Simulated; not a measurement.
# KH: a trial structure relaxed, part 3 of 3

The task: take a trial cell of KH to zero force and stress.

DFT PBE, scalar-relativistic, plane waves, PAW. The steps go on from the part before.

### 5 Changed: pseudopotentials.kind nc, pseudopotentials.accuracy standard, n_extra_bands 16

File input.yaml:

```yaml
crystal:
  lattice:
    - [4.4569438943, 0.0, 0.0]
    - [-2.2284719471, 3.8598266357, 0.0]
    - [0.0, 0.0, 10.7761297231]
  atoms:
    - { symbol: K, position: [0.0, 0.0, 0.7465365971] }
    - { symbol: K, position: [0.0, 0.0, 0.2534634029] }
    - { symbol: H, position: [0.3333333333, 0.6666666667, 0.7471751673] }
    - { symbol: H, position: [0.6666666667, 0.3333333333, 0.2528248327] }
basis:
  ecutwfc: 420
kpoints:
  mp_grid: { grid: [6, 6, 2] }
hamiltonian:
  xc: pbe
  pseudopotentials: { kind: nc, accuracy: standard }
scf:
  occupations: { method: gaussian, width: 0.02 }
  n_extra_bands: 16
output:
  forces: true
  eigenvalues: true
  stress: true
```

The run is started by

```
$ dft run input.yaml --threads 1 --pin off --max-ram 2048MiB --backend cpu --events-out ev --progress --plain --runs-dir out
```

What it wrote (excerpt; [...] marks lines left out):

```text
Warning: basis.ecutwfc = 420 eV is below the records' recommended 1006.821291 eV, and the density's cutoff is lower with it unless basis.ecutrho_ratio is high enough to keep the records' density cutoff: compare with a run at a higher cutoff
Warning: RAYON_NUM_THREADS=1 ignored (pool sized by the plan → 1); use --threads N
scf.n_extra_bands = 16 over 10 filled bands (N_el = 20.0): the run solves 26 bands
[...]
Pseudopotentials: kind: nc
[...]
Free energy (F): -1664.964407 eV
[...]
E sigma→0 (E₀):  -1664.964407 eV
Fermi energy:    0.261766 eV
[...]
--- Forces (eV/Å), atoms counted from 1 ---
  atom   1  K     -0.00000000    -0.00000000     0.00677010
  atom   2  K      0.00000000     0.00000000    -0.00677010
  atom   3  H     -0.00000000    -0.00000000    -0.00531395
  atom   4  H      0.00000000     0.00000000     0.00531395
[...]
--- Stress (GPa, compression-positive) ---
        0.130180       0.000000       0.000000
       -0.000000       0.130180      -0.000000
       -0.000000      -0.000000       0.024489
  P = ⅓ Tr σ = 0.0949 GPa (0.949 kbar)
--- Band table (eV; the first three rows and the last of 14) ---
[... band rows left out ...]
[...]
```

Wall time 3.3 s (1 thread of Arm Neoverse V1, shared host); peak memory 0.33 GiB.

```csv
run,ending,energy change,pressure (GPa),gap (eV),force (eV/Å),cycles,time
step 4,converged,-,0.0,2.69,0.01,-,18 s
variant,converged,not comparable,0.1,2.66,0.01,8,3.3 s
```

After a change of potentials the difference of the totals has no physical meaning; the gap on the mesh goes from 2.69 to 2.66 eV. The cutoff is far under what these potentials recommend, so these values carry a basis error that can be large.

### 6 Summary of results

What follows sums up all 3 parts. Changes of volume or cell count from the first structure of part 1.

| quantity | value |
| --- | --- |
| symmetry at the end (tolerance 0.02 Å) | space group P-3m1 (No. 164) |
| conventional cell | a = 4.457 Å, b = 4.457 Å, c = 10.776 Å, α = 90.00°, β = 90.00°, γ = 120.00° |
| volume | 46.35 Å³/atom |
| energy over the elements (uncorrected; H, N, O, F and Cl as molecules) | -0.04 eV/atom |
| gap on the mesh | 2.69 eV |

What this shows: The space group P-3m1 (No. 164) is kept, and the volume per atom grows by 58.8 % from the first guess. The formation energy of this structure is too near zero to say whether it is bound against the elements. No finished test with a distortion of lower symmetry is shown, so the end may be a saddle point.
